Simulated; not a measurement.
# Li3Ti2: one candidate of a structure search, part 2 of 3

Where does this trial cell of Li3Ti2 go when cell and atoms are let free?

DFT PBE, scalar-relativistic, plane waves, PAW.

## Step 3: Rough relaxation on the coarse mesh

The input, input.yaml:

```yaml
crystal:
  lattice:
    - [3.70949878, 0.0, 0.0]
    - [-1.85474939, 3.21252018, 0.0]
    - [0.0, 0.0, 5.25726377]
  atoms:
    - { symbol: Li, position: [0.5, 0.0, 0.0] }
    - { symbol: Li, position: [0.0, 0.5, 0.0] }
    - { symbol: Li, position: [0.5, 0.5, 0.0] }
    - { symbol: Ti, position: [0.0, 0.0, 0.31999082] }
    - { symbol: Ti, position: [0.0, 0.0, 0.68000918] }
basis:
  ecutwfc: 420
kpoints:
  mp_grid: { grid: [6, 6, 4] }
hamiltonian:
  xc: pbe
scf:
  occupations: { method: gaussian, width: 0.1 }
  lower_state_search: "off"
output:
  forces: true
  stress: true
  eigenvalues: true
relax:
  adjacent_minimum: "off"
  f_tol: 0.04
  max_steps: 70
  cell: { stress_tol: 0.4 }
```

Started as:

```console
$ dft run input.yaml --threads 1 --pin off --max-ram 2560MiB --backend cpu --events-out ev --progress --plain --runs-dir out
```

Standard output:

```text
Warning: RAYON_NUM_THREADS=1 ignored (pool sized by the plan → 1); use --threads N
Engine: dft, x86_64-unknown-linux-gnu
Pseudopotentials: kind: paw
Pseudopotential: Li, paw, valence charge 3, recommended cutoff 420 eV (normal), Li.paw
Pseudopotential: Ti, paw, valence charge 12, recommended cutoff 420 eV (normal), Ti.paw
Functional definition: PBE
  parameter kappa = 0.804
  parameter beta = 0.06672455060314922
  exchange = pbe_x(kappa = kappa, mu = beta*pi^2/3)
  correlation = pbe_c(beta = beta)
Crystal: 5 atoms, lattice volume = 62.650 Å³
Basis set: ecut = 420 eV, 1241 PW (Γ), exchange–correlation on 50×50×72 points (8 copies of the dense FFT grid, shifted against one another)
Bands: 22, of which v1, the nominal top of the filled ones, is band 17 counted from 1 (16 counted from 0)
Symmetry: 24 space group operations
Space group: P6/mmm (ITA 191), of the structure as read, at distance tolerance 4.0e-5 Å
k-points: 21 of 144
Non-local potential: Li, projectors of the file, l = 0: 3, l = 1: 2, l = 2: 1
Non-local potential: Ti, projectors of the file, l = 0: 3, l = 1: 2, l = 2: 3, l = 3: 1
PAW form: soft (Blöchl's): semilocal exchange-correlation on the pseudo side does not see the compensation charge
PAW one-centre angular grid: Li, 110 points (default); XC on 64 Gauss nodes
PAW one-centre angular grid: Ti, 590 points (default); XC on 64 Gauss nodes
Initial density: superposition of atomic densities (neutral atoms: chi_scale 0, normalization atom), corrected by the library's trained network
Initial wavefunctions: pseudopotential atomic-orbital guess
Functional: x = pbe(κ = 0.804, μ = 0.2195149727645171), c = pbe(β = 0.06672455060314922)
SCF iter   1: F=—  HF=-5605.076164 eV  |F-HF|=—  |Δ(HF+E_count)|=         —  Δρ=3.36e-2  dr2=6.84e-1  ethr=1.77e-3  ⟨swp⟩=5.0  Hψ=2100  notcnv=0
preconditioner: auto → Kerker (q_TF=auto, 2.452 Å⁻¹)  [metal: Δε(μ)=0.043 eV  Ē_g=3.224 eV  σ=0.100 eV  W_gap=0.23  n_scr=22 (ndim 8)  ℏωp=15.6 eV  f_vac=0.000  D(μ)=3.41/eV (n_scr^D=34)]
SCF iter   2: F=—  HF=-5604.940517 eV  |F-HF|=—  |Δ(HF+E_count)|=   1.36e-1  Δρ=1.44e-2  dr2=1.47e-1  ethr=1.77e-3  ⟨swp⟩=2.0  Hψ=723  notcnv=0  defer=15
SCF iter   3: F=—  HF=-5604.905389 eV  |F-HF|=—  |Δ(HF+E_count)|=   3.51e-2  Δρ=3.35e-3  dr2=1.65e-2  ethr=4.45e-4  ⟨swp⟩=2.0  Hψ=636  notcnv=0  defer=15
SCF iter   4: F=—  HF=-5604.901342 eV  |F-HF|=—  |Δ(HF+E_count)|=   4.05e-3  Δρ=6.66e-4  dr2=5.22e-4  ethr=5.01e-5  ⟨swp⟩=2.0  Hψ=555  notcnv=0  defer=15
SCF iter   5: F=—  HF=-5604.901238 eV  |F-HF|=—  |Δ(HF+E_count)|=   1.04e-4  Δρ=2.32e-4  dr2=4.70e-5  ethr=1.58e-6  ⟨swp⟩=2.1  Hψ=555  notcnv=0  defer=15
SCF iter   6: F=—  HF=-5604.900860 eV  |F-HF|=—  |Δ(HF+E_count)|=   3.78e-4  Δρ=5.20e-5  dr2=2.00e-6  ethr=1.42e-7  ⟨swp⟩=2.2  Hψ=619  notcnv=0  defer=15
SCF iter   7: F=—  HF=-5604.900860 eV  |F-HF|=—  |Δ(HF+E_count)|=   4.88e-8  Δρ=1.54e-5  dr2=1.74e-7  ethr=6.06e-9  ⟨swp⟩=2.0  Hψ=668  notcnv=0  defer=15
SCF iter   8: F=-5604.900860 eV  HF=-5604.900860 eV  |F-HF|=2.29e-9  |Δ(HF+E_count)|=   4.60e-9  Δρ=2.52e-6  dr2=5.43e-9  ethr=3.03e-10  ⟨swp⟩=7.0  Hψ=1593  notcnv=0
SCF 1 converged in 8 iterations: F = -5604.900860 eV  dr2 = 5.43e-9
relax step   1: F+E_penalty+E_count = -5604.90086042 eV  Δ(F+E_penalty+E_count) = +0.000e0 eV  max|allowed force component| = 9.259e-1 eV/Å  Δτ_max = 0.0000 Å  P = +30.156 GPa  Ω = 62.650 Å³  (8 SCF iters, dr2 threshold 1.00e-7 eV, accepted)
Crystal: 5 atoms, lattice volume = 68.965 Å³
Basis set: ecut = 420 eV, 1363 PW (Γ), exchange–correlation on 50×50×72 points (8 copies of the dense FFT grid, shifted against one another)
Initial density: handed on by an earlier stage of this run
Initial wavefunctions: those handed on with the density
iter 1 solved again at ethr=1.62e-3 eV; its pass at ethr=3.10e-3 eV (dr2=5.34e-1 eV) is discarded
SCF iter   1: F=—  HF=-5606.055756 eV  |F-HF|=—  |Δ(HF+E_count)|=         —  Δρ=1.65e-2  dr2=5.35e-1  ethr=1.62e-3  ⟨swp⟩=1.0  Hψ=2543  notcnv=0
preconditioner: auto → Kerker (q_TF=auto, 2.413 Å⁻¹)  [metal: Δε(μ)=0.075 eV  Ē_g=2.978 eV  σ=0.100 eV  W_gap=0.40  n_scr=22 (ndim 8)  ℏωp=14.8 eV  f_vac=0.000  D(μ)=2.53/eV (n_scr^D=22)]
SCF iter   2: F=—  HF=-5605.995775 eV  |F-HF|=—  |Δ(HF+E_count)|=   6.00e-2  Δρ=8.00e-3  dr2=1.63e-1  ethr=1.62e-3  ⟨swp⟩=2.0  Hψ=560  notcnv=0
SCF iter   3: F=—  HF=-5605.968391 eV  |F-HF|=—  |Δ(HF+E_count)|=   2.74e-2  Δρ=2.17e-3  dr2=7.94e-3  ethr=4.95e-4  ⟨swp⟩=2.0  Hψ=685  notcnv=0
SCF iter   4: F=—  HF=-5605.966145 eV  |F-HF|=—  |Δ(HF+E_count)|=   2.25e-3  Δρ=6.15e-4  dr2=9.31e-4  ethr=2.41e-5  ⟨swp⟩=1.9  Hψ=629  notcnv=0  defer=2
SCF iter   5: F=—  HF=-5605.965966 eV  |F-HF|=—  |Δ(HF+E_count)|=   1.78e-4  Δρ=1.79e-4  dr2=2.90e-5  ethr=2.82e-6  ⟨swp⟩=2.0  Hψ=566  notcnv=0  defer=3
SCF iter   6: F=—  HF=-5605.965518 eV  |F-HF|=—  |Δ(HF+E_count)|=   4.48e-4  Δρ=5.31e-5  dr2=2.45e-6  ethr=8.80e-8  ⟨swp⟩=2.0  Hψ=686  notcnv=0  defer=3
SCF iter   7: F=-5605.965518 eV  HF=-5605.965518 eV  |F-HF|=7.46e-8  |Δ(HF+E_count)|=   9.13e-8  Δρ=1.43e-5  dr2=1.73e-7  ethr=1.52e-9  ⟨swp⟩=6.5  Hψ=2113  notcnv=0
SCF 2 converged in 7 iterations: F = -5605.965518 eV  dr2 = 1.73e-7
relax step   2: F+E_penalty+E_count = -5605.96551784 eV  Δ(F+E_penalty+E_count) = -1.065e0 eV  max|allowed force component| = 3.609e-1 eV/Å  Δτ_max = 0.0378 Å  P = +19.285 GPa  Ω = 68.965 Å³  energy of the carried Pulay correction = -9.138e-4 eV  (7 SCF iters, dr2 threshold 5.00e-7 eV, accepted)
Crystal: 5 atoms, lattice volume = 78.555 Å³
Basis set: ecut = 420 eV, 1555 PW (Γ), exchange–correlation on 50×50×72 points (8 copies of the dense FFT grid, shifted against one another)
iter 1 solved again at ethr=2.06e-3 eV; its pass at ethr=3.10e-3 eV (dr2=6.80e-1 eV) is discarded
SCF iter   1: F=—  HF=-5606.933023 eV  |F-HF|=—  |Δ(HF+E_count)|=         —  Δρ=1.64e-2  dr2=6.82e-1  ethr=2.06e-3  ⟨swp⟩=1.0  Hψ=2852  notcnv=0
preconditioner: auto → Kerker (q_TF=auto, 2.361 Å⁻¹)  [metal: Δε(μ)=0.069 eV  Ē_g=2.770 eV  σ=0.100 eV  W_gap=0.37  n_scr=22 (ndim 8)  ℏωp=13.9 eV  f_vac=0.000  D(μ)=2.16/eV (n_scr^D=22)]
SCF iter   2: F=—  HF=-5606.858641 eV  |F-HF|=—  |Δ(HF+E_count)|=   7.44e-2  Δρ=8.17e-3  dr2=2.27e-1  ethr=2.06e-3  ⟨swp⟩=2.0  Hψ=558  notcnv=0
SCF iter   3: F=—  HF=-5606.822229 eV  |F-HF|=—  |Δ(HF+E_count)|=   3.64e-2  Δρ=1.69e-3  dr2=7.22e-3  ethr=6.87e-4  ⟨swp⟩=2.0  Hψ=693  notcnv=0  defer=2
SCF iter   4: F=—  HF=-5606.820264 eV  |F-HF|=—  |Δ(HF+E_count)|=   1.97e-3  Δρ=5.65e-4  dr2=7.78e-4  ethr=2.19e-5  ⟨swp⟩=1.7  Hψ=596  notcnv=0  defer=2
SCF iter   5: F=—  HF=-5606.820091 eV  |F-HF|=—  |Δ(HF+E_count)|=   1.73e-4  Δρ=1.45e-4  dr2=2.01e-5  ethr=2.36e-6  ⟨swp⟩=2.0  Hψ=560  notcnv=0  defer=2
SCF iter   6: F=—  HF=-5606.819534 eV  |F-HF|=—  |Δ(HF+E_count)|=   5.57e-4  Δρ=4.69e-5  dr2=1.63e-6  ethr=6.08e-8  ⟨swp⟩=2.0  Hψ=749  notcnv=0  defer=2
SCF iter   7: F=-5606.819534 eV  HF=-5606.819534 eV  |F-HF|=1.38e-7  |Δ(HF+E_count)|=   1.35e-7  Δρ=1.48e-5  dr2=2.82e-7  ethr=1.52e-9  ⟨swp⟩=6.7  Hψ=2185  notcnv=0
SCF 3 converged in 7 iterations: F = -5606.819534 eV  dr2 = 2.82e-7
relax step   3: F+E_penalty+E_count = -5606.81953418 eV  Δ(F+E_penalty+E_count) = -8.540e-1 eV  max|allowed force component| = 7.969e-2 eV/Å  Δτ_max = 0.0313 Å  P = +9.534 GPa  Ω = 78.555 Å³  energy of the carried Pulay correction = -2.146e-3 eV  (7 SCF iters, dr2 threshold 5.00e-7 eV, accepted)
[... from here on, the SCF cycles and remarks between the steps are left out ...]
relax step   4: F+E_penalty+E_count = -5607.20269967 eV  Δ(F+E_penalty+E_count) = -3.832e-1 eV  max|allowed force component| = 2.566e-2 eV/Å  Δτ_max = 0.0124 Å  P = +3.736 GPa  Ω = 87.921 Å³  energy of the carried Pulay correction = -3.201e-3 eV  (6 SCF iters, dr2 threshold 5.00e-7 eV, accepted)
relax step   5: F+E_penalty+E_count = -5607.31624584 eV  Δ(F+E_penalty+E_count) = -1.135e-1 eV  max|allowed force component| = 8.121e-3 eV/Å  Δτ_max = 0.0052 Å  P = +0.201 GPa  Ω = 95.723 Å³  energy of the carried Pulay correction = -3.987e-3 eV  (7 SCF iters, dr2 threshold 5.00e-7 eV, accepted)
relax step   6: F+E_penalty+E_count = -5607.32107498 eV  Δ(F+E_penalty+E_count) = -4.829e-3 eV  max|allowed force component| = 2.187e-2 eV/Å  Δτ_max = 0.0068 Å  P = -0.157 GPa  Ω = 96.799 Å³  energy of the carried Pulay correction = -4.089e-3 eV  (6 SCF iters, dr2 threshold 5.00e-7 eV, accepted)
relax step   7: F+E_penalty+E_count = -5607.32221733 eV  Δ(F+E_penalty+E_count) = -1.142e-3 eV  max|allowed force component| = 2.998e-3 eV/Å  Δτ_max = 0.0086 Å  P = +0.100 GPa  Ω = 96.425 Å³  energy of the carried Pulay correction = -4.054e-3 eV  (6 SCF iters, dr2 threshold 4.05e-7 eV, accepted)
relax step   8: F+E_penalty+E_count = -5607.44923062 eV  Δ(F+E_penalty+E_count) = -1.270e-1 eV  max|allowed force component| = 4.507e-2 eV/Å  Δτ_max = 0.0000 Å  P = +2.355 GPa  Ω = 96.425 Å³  stress off target by 2.61e0 GPa  SCF on the basis re-selected at this cell (its energy is not comparable with the rows above)  (7 SCF iters)
relax step   9: F+E_penalty+E_count = -5607.53114104 eV  Δ(F+E_penalty+E_count) = -8.191e-2 eV  max|allowed force component| = 6.302e-2 eV/Å  Δτ_max = 0.0119 Å  P = +1.166 GPa  Ω = 102.127 Å³  energy of the carried Pulay correction = -6.781e-4 eV  (6 SCF iters, dr2 threshold 5.00e-7 eV, accepted)
relax step  10: F+E_penalty+E_count = -5607.63639519 eV  Δ(F+E_penalty+E_count) = -1.053e-1 eV  max|allowed force component| = 5.350e-2 eV/Å  Δτ_max = 0.0286 Å  P = +0.376 GPa  Ω = 107.463 Å³  energy of the carried Pulay correction = -1.661e-3 eV  (7 SCF iters, dr2 threshold 5.00e-7 eV, accepted)
relax step  11: F+E_penalty+E_count = -5607.84102293 eV  Δ(F+E_penalty+E_count) = -2.046e-1 eV  max|allowed force component| = 2.601e-1 eV/Å  Δτ_max = 0.0396 Å  P = +0.046 GPa  Ω = 110.733 Å³  energy of the carried Pulay correction = -2.183e-3 eV  (7 SCF iters, dr2 threshold 5.00e-7 eV, accepted)
relax step  12: F+E_penalty+E_count = -5608.10736533 eV  Δ(F+E_penalty+E_count) = -2.663e-1 eV  max|allowed force component| = 1.753e-1 eV/Å  Δτ_max = 0.0307 Å  P = +0.503 GPa  Ω = 111.452 Å³  energy of the carried Pulay correction = -2.232e-3 eV  (7 SCF iters, dr2 threshold 5.00e-7 eV, accepted)
relax step  13: F+E_penalty+E_count = -5608.33579237 eV  Δ(F+E_penalty+E_count) = -2.284e-1 eV  max|allowed force component| = 7.835e-1 eV/Å  Δτ_max = 0.0424 Å  P = +1.060 GPa  Ω = 111.784 Å³  energy of the carried Pulay correction = -2.208e-3 eV  (6 SCF iters, dr2 threshold 5.00e-7 eV, accepted)
relax step  14: F+E_penalty+E_count = -5608.45213194 eV  Δ(F+E_penalty+E_count) = -1.163e-1 eV  max|allowed force component| = 3.327e-1 eV/Å  Δτ_max = 0.1309 Å  P = +0.022 GPa  Ω = 113.021 Å³  energy of the carried Pulay correction = -2.338e-3 eV  (8 SCF iters, dr2 threshold 5.00e-7 eV, accepted)
relax step  15: F+E_penalty+E_count = -5608.46535223 eV  Δ(F+E_penalty+E_count) = -1.322e-2 eV  max|allowed force component| = 2.797e-1 eV/Å  Δτ_max = 0.0241 Å  P = -0.344 GPa  Ω = 114.641 Å³  energy of the carried Pulay correction = -2.613e-3 eV  (7 SCF iters, dr2 threshold 5.00e-7 eV, accepted)
relax step  16: F+E_penalty+E_count = -5608.33918454 eV  Δ(F+E_penalty+E_count) = +1.262e-1 eV  max|allowed force component| = 2.469e0 eV/Å  Δτ_max = 0.0997 Å  P = +1.272 GPa  Ω = 116.014 Å³  energy of the carried Pulay correction = -2.854e-3 eV  (8 SCF iters, dr2 threshold 5.00e-7 eV, rejected (line search))
relax step  17: F+E_penalty+E_count = -5608.47288980 eV  Δ(F+E_penalty+E_count) = -7.538e-3 eV  max|allowed force component| = 5.756e-2 eV/Å  Δτ_max = 0.0296 Å  P = -0.005 GPa  Ω = 114.329 Å³  energy of the carried Pulay correction = -2.571e-3 eV  (10 SCF iters, accepted)
relax step  18: F+E_penalty+E_count = -5608.47308704 eV  Δ(F+E_penalty+E_count) = -1.972e-4 eV  max|allowed force component| = 4.035e-3 eV/Å  Δτ_max = 0.0045 Å  P = +0.032 GPa  Ω = 114.118 Å³  energy of the carried Pulay correction = -2.533e-3 eV  (6 SCF iters, dr2 threshold 2.07e-7 eV, accepted)
relax step  19: F+E_penalty+E_count = -5608.60094843 eV  Δ(F+E_penalty+E_count) = -1.279e-1 eV  max|allowed force component| = 2.686e-2 eV/Å  Δτ_max = 0.0000 Å  P = +1.646 GPa  Ω = 114.118 Å³  stress off target by 2.34e0 GPa  SCF on the basis re-selected at this cell (its energy is not comparable with the rows above)  (7 SCF iters)
relax step  20: F+E_penalty+E_count = -5608.66439220 eV  Δ(F+E_penalty+E_count) = -6.344e-2 eV  max|allowed force component| = 1.102e-1 eV/Å  Δτ_max = 0.0028 Å  P = +0.684 GPa  Ω = 120.207 Å³  energy of the carried Pulay correction = -6.394e-4 eV  (7 SCF iters, dr2 threshold 5.00e-7 eV, accepted)
relax step  21: F+E_penalty+E_count = -5608.69298500 eV  Δ(F+E_penalty+E_count) = -2.859e-2 eV  max|allowed force component| = 6.178e-2 eV/Å  Δτ_max = 0.0165 Å  P = +0.151 GPa  Ω = 125.807 Å³  energy of the carried Pulay correction = -1.582e-3 eV  (7 SCF iters, dr2 threshold 5.00e-7 eV, accepted)
relax step  22: F+E_penalty+E_count = -5608.69326245 eV  Δ(F+E_penalty+E_count) = -2.774e-4 eV  max|allowed force component| = 8.807e-3 eV/Å  Δτ_max = 0.0034 Å  P = -0.047 GPa  Ω = 126.703 Å³  energy of the carried Pulay correction = -1.739e-3 eV  (6 SCF iters, dr2 threshold 2.39e-7 eV, accepted)
Basis set: ecut = 420 eV, 2451 PW (Γ), exchange–correlation on 80×80×64 points (8 copies of the dense FFT grid, shifted against one another)
iter 1 solved again at ethr=1.14e-7 eV; its pass at ethr=3.10e-3 eV (dr2=3.76e-5 eV) is discarded
SCF iter   1: F=—  HF=-5608.692639 eV  |F-HF|=—  |Δ(HF+E_count)|=         —  Δρ=3.23e-4  dr2=3.38e-6  ethr=1.14e-7  ⟨swp⟩=3.0  Hψ=3164  notcnv=0
preconditioner: auto → Kerker (q_TF=auto, 2.180 Å⁻¹)  [metal: Δε(μ)=0.044 eV  Ē_g=2.154 eV  σ=0.100 eV  W_gap=0.24  n_scr=20 (ndim 8)  ℏωp=10.9 eV  f_vac=0.000  D(μ)=5.34/eV (n_scr^D=46)]
SCF iter   2: F=—  HF=-5608.693684 eV  |F-HF|=—  |Δ(HF+E_count)|=   1.05e-3  Δρ=1.63e-4  dr2=8.33e-7  ethr=1.03e-8  ⟨swp⟩=2.0  Hψ=762  notcnv=0
SCF iter   3: F=—  HF=-5608.694059 eV  |F-HF|=—  |Δ(HF+E_count)|=   3.75e-4  Δρ=1.21e-5  dr2=1.03e-7  ethr=2.52e-9  ⟨swp⟩=2.0  Hψ=764  notcnv=0
SCF iter   4: F=—  HF=-5608.694061 eV  |F-HF|=—  |Δ(HF+E_count)|=   1.69e-6  Δρ=3.17e-6  dr2=3.56e-8  ethr=3.11e-10  ⟨swp⟩=2.0  Hψ=516  notcnv=0
SCF iter   5: F=—  HF=-5608.694061 eV  |F-HF|=—  |Δ(HF+E_count)|=   1.92e-8  Δρ=1.56e-6  dr2=8.90e-9  ethr=1.08e-10  ⟨swp⟩=1.2  Hψ=473  notcnv=0
SCF iter   6: F=-5608.694061 eV  HF=-5608.694061 eV  |F-HF|=1.61e-9  |Δ(HF+E_count)|=  5.19e-10  Δρ=8.74e-7  dr2=2.41e-9  ethr=9.70e-12  ⟨swp⟩=4.0  Hψ=1328  notcnv=0
SCF 23 converged in 6 iterations: F = -5608.694061 eV  dr2 = 2.41e-9
relax step  23: F+E_penalty+E_count = -5608.69406090 eV  Δ(F+E_penalty+E_count) = -7.985e-4 eV  max|allowed force component| = 9.094e-3 eV/Å  Δτ_max = 0.0000 Å  P = -0.055 GPa  Ω = 126.703 Å³  stress off target by 1.35e-1 GPa  SCF on the basis re-selected at this cell (its energy is not comparable with the rows above)  (6 SCF iters)
basis re-selected at this cell: Δ(F+E_penalty+E_count) = -7.985e-4 eV, ΔP = -0.008 GPa vs the last step (what re-selecting the basis moved, of the pressure what is left beyond the Pulay correction that the steps carried, after the strain that the cell walked since its last selection, with what the two solves' SCF thresholds leave and, on support functions, any second-order correction that the steps lacked; it is no measure of the basis error at this ecutwfc). The dense FFT grid was sized anew with the basis: this SCF ran on 40×40×32 points, the steps before it on 36×36×32, so part of this shift can come from that change (see relax.cell in the input reference). This SCF's stress stands 1.35e-1 GPa from its target on what of the cell is left free (relax.cell.stress_tol is 4.00e-1 GPa) and its largest allowed force component is 9.09e-3 eV/Å (relax.f_tol is 4.00e-2 eV/Å): within both
SCF converged after 6 iterations
Free energy (F): -5608.694061 eV
Harris-Foulkes:  -5608.694061 eV  (|F-HF|=1.61e-9)
Internal energy: -5608.667357 eV  (E = F + TS)
E sigma→0 (E₀):  -5608.680709 eV
Entropy (-TS):   -0.026704 eV (-5.341 meV/atom)
Fermi energy:    3.088161 eV
--- Per-component energies (eV) ---
  E_band       = -802.283341
  E_kinetic    = 614.317657
  E_local      = -3803.587318  (includes V_loc(G=0)·N_el)
  E_nonlocal   = -74.901528
  E_hartree    = 1564.606739
  E_xc         = -222.256846
  E_vxc        = -278.911694  (∫ρ·V_xc dr)
  E_paw        = -2163.790093  (= ΣΔE_a)
  E_vpaw       = -388.417519  (= ΣTr[D̂ρ^β])
  E_aug_tail   = 0.000323  (compensation charges beyond the density's cutoff)
  E_ewald      = -1523.056292
  E_smearing   = -0.026704  (= −TS)
  E_closure    = 0.000000  (closes the sum)
  Σ components = -5608.694061   (vs F -5608.694061, Δ=0.00e0)
--- Forces (eV/Å), atoms counted from 1 ---
  atom   1  Li     0.00000000     0.00000000    -0.00000000
  atom   2  Li     0.00000000     0.00000000     0.00000000
  atom   3  Li     0.00000000     0.00000000    -0.00000000
  atom   4  Ti     0.00000000     0.00000000     0.00909368
  atom   5  Ti    -0.00000000    -0.00000000    -0.00909368
  max |Σ_I F_I| component: 5.78e-19 eV/Å
--- Stress (GPa, compression-positive) ---
       -0.015314      -0.000000       0.000000
       -0.000000      -0.015314      -0.000000
        0.000000      -0.000000      -0.134851
  P = ⅓ Tr σ = -0.0552 GPa (-0.552 kbar)
--- Band table (eV; the first three rows and the last of 21) ---
  k-point 0: bands = ["-53.5847", "-52.6153", "-43.2640", "-43.2431", "-43.2431", "-30.9155", "-29.8824", "-29.8824", "-29.2827", "-29.2827", "-27.2203", "-0.4457", "1.8490", "1.8490", "2.0368", "3.0513", "3.0513", "4.1109", "4.1109", "4.3099", "4.8984", "5.2759"]
  k-point 1: bands = ["-53.5550", "-52.6512", "-43.2640", "-43.2431", "-43.2431", "-30.7171", "-29.8567", "-29.8567", "-29.3112", "-29.3112", "-27.4758", "-0.0058", "2.2404", "2.2404", "2.4544", "3.2626", "3.2626", "3.7454", "3.9683", "3.9683", "4.5417", "4.9495"]
  k-point 2: bands = ["-53.5228", "-52.6895", "-43.2640", "-43.2431", "-43.2431", "-30.4840", "-29.8279", "-29.8279", "-29.3427", "-29.3427", "-27.7652", "1.1197", "1.2342", "3.0318", "3.0318", "3.3801", "3.3801", "3.5990", "3.5990", "4.5004", "4.5004", "4.8337"]
  k-point 20: bands = ["-53.5228", "-52.6895", "-43.2536", "-43.2536", "-43.2431", "-30.4840", "-29.8280", "-29.8280", "-29.3426", "-29.3426", "-27.7652", "2.0175", "2.5709", "2.5709", "2.6035", "2.6035", "2.8212", "3.6516", "3.6516", "4.2928", "4.2928", "4.9394"]
--- Relaxed structure (20 steps of the walk, 19 accepted, 3 SCFs on fresh bases) ---
  F+E_penalty+E_count = -5608.69406090 eV   max|allowed force component| = 9.094e-3 eV/Å   (the final SCF, on the basis selected at the relaxed cell)
  cell:  # Å, volume = 126.7028 Å³
    - [5.668987571109514, -6.0638438960032395e-33, -5.546290013158488e-34]
    - [-2.834493785554757, 4.9094872503190805, -2.7440764000808948e-34]
    - [-1.062222239040381e-34, -1.2428000196772466e-33, 4.552443885419308]
  atoms:
    - { symbol: Li, position: [0.49999999999999994, 1.2864041486104568e-34, -4.124587313546585e-19] }
    - { symbol: Li, position: [-5.993383736683885e-53, 0.49999999999999994, -4.124587313546584e-19] }
    - { symbol: Li, position: [0.49999999999999994, 0.49999999999999994, -4.1245873135465845e-19] }
    - { symbol: Ti, position: [-7.532362865385971e-35, -2.650986261044658e-34, 0.28367004487089964] }
    - { symbol: Ti, position: [1.163818604332843e-34, 8.58630567228419e-35, 0.7163299551291005] }
```

It took 21 s on 1 thread of AMD EPYC 9R45 (Zen 5), shared host; peak memory 0.44 GiB.

Step by step:

```csv
step,E - E(step 1) (eV/cell),largest force component (eV/Å),pressure (GPa),volume (Å³)
1,0.0000,0.9259,30.16,62.65
2,-1.0647,0.3609,19.29,68.96
3,-1.9187,0.0797,9.53,78.56
4,-2.3018,0.0257,3.74,87.92
5,-2.4154,0.0081,0.20,95.72
6,-2.4202,0.0219,-0.16,96.80
7,-2.4214,0.0030,0.10,96.42
8,-2.5484,0.0451,2.36,96.42
9,-2.6303,0.0630,1.17,102.13
10,-2.7355,0.0535,0.38,107.46
11,-2.9402,0.2601,0.05,110.73
12,-3.2065,0.1753,0.50,111.45
13,-3.4349,0.7835,1.06,111.78
14,-3.5513,0.3327,0.02,113.02
15,-3.5645,0.2797,-0.34,114.64
16,-3.4383,2.4687,1.27,116.01
17,-3.5720,0.0576,-0.01,114.33
18,-3.5722,0.0040,0.03,114.12
19,-3.7001,0.0269,1.65,114.12
20,-3.7635,0.1102,0.68,120.21
21,-3.7921,0.0618,0.15,125.81
22,-3.7924,0.0088,-0.05,126.70
23,-3.7932,0.0091,-0.06,126.70
```

Step 1 is the start. Steps 8, 19, 23 each repeat the geometry before them on a plane-wave basis chosen anew, so the energy can jump there without any move. Step 16 was tried and not accepted.

|  | before | after | change |
| --- | --- | --- | --- |
| a (Å) | 3.709 | 5.669 | +52.8 % |
| b (Å) | 3.709 | 5.669 | +52.8 % |
| c (Å) | 5.257 | 4.552 | -13.4 % |
| volume (Å³/atom) | 12.53 | 25.34 | +102.2 % |
| shortest distance (Å) | 1.855 | 1.970 | +6.2 % |
| space group (0.01 Å) | P6/mmm | P6/mmm | same |

Forces and stress were held to the start's 24 operations: a distortion of lower symmetry was not tested.

(Part 2 of 3 ends here.)
